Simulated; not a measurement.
Born–Oppenheimer molecular dynamics of a periodic cell of 15 atoms, V$_{2}$Cu$_{5}$Te$_{6}$Se$_{2}$ (host VCu3Te3Se, host structure R3m, one Cu atom removed), cell charge -1. It goes on from the last frame of an earlier run, with new velocities.

The calculation used DFT PBE, scalar-relativistic, plane waves, PAW. Settings: cutoff 420 eV, k mesh 1x1x1, fermi-dirac smearing 0.05 eV, no spin polarisation.

```json
{
  "ensemble": "NVT, Nosé–Hoover chain",
  "time step": "3 fs",
  "steps asked": "220",
  "set temperature": "650 K",
  "thermostat": "time constant 100 fs, chain length 3",
  "seed": "409154"
}
```

First frame:

```xyz
15
Lattice="-4.1234 -2.3806 6.9080 4.1234 -2.3806 6.9080 0.0000 4.7613 6.9080" Properties=species:S:1:pos:R:3
V 0.113 -0.069 0.068
Cu -2.414 -0.795 8.564
Cu 1.710 -1.435 8.431
Cu 0.387 2.427 8.779
Te 1.103 2.319 6.561
Te 2.017 -1.939 5.922
Te -2.342 -0.695 6.068
Se -0.182 0.097 2.382
V -0.260 -0.040 10.290
Cu -1.679 1.589 12.240
Cu -0.638 -2.407 11.924
Te -0.636 -2.360 9.226
Te -1.831 1.755 9.523
Te 2.089 0.619 9.848
Se 0.123 0.019 12.487
```

**Question.** What does the run give?

**Answer.** The run went to its last step.

```yaml
steps_done: 220
time_covered: 660 fs
mean_temperature_over_the_second_half: 553 K
spread_of_the_potential_energy_over_the_second_half: 11.1 meV per atom
mean_potential_energy_of_the_second_half_above_the_start: 48.1 meV per atom
```

The conserved energy stayed within 0.13 meV per atom of its start (net change 0.022 meV per atom), so the integration is sound. The mean temperature of the second half is 15 % below the set value. A run of 0.66 ps of so small a system gives no equilibrium averages. Limits of this set-up: coarse k mesh, magnetic elements without spin, charged cell in a uniform background, uncorrected.

**Question.** What happens to the structure?

**Answer.** Mean squared displacements from the first frame to the last, about the centre of mass: V 0.03 Å², Cu 1.11 Å², Te 0.52 Å², Se 0.77 Å². The details hang on the random start.

**Question.** How do temperature and energy run in time?

**Answer.** 
```tsv
time (fs)	T (K)	potential energy less start (eV)	conserved less start (meV/atom)
0.0	650	0.000	0.00
54.0	579	0.155	0.02
108.0	612	0.225	0.03
162.0	811	0.177	0.02
216.0	938	0.325	0.02
270.0	623	0.962	0.11
324.0	755	0.753	0.03
378.0	763	0.629	0.01
432.0	452	0.908	0.07
486.0	407	0.787	0.07
540.0	376	0.807	0.06
594.0	697	0.373	0.00
648.0	633	0.703	0.06
```

The run took 18 min on 1 thread of Intel(R) Xeon(R) Platinum 8259CL CPU @ 2.50GHz (Skylake/Cascade Lake) (shared host), peak memory 0.74 GiB.
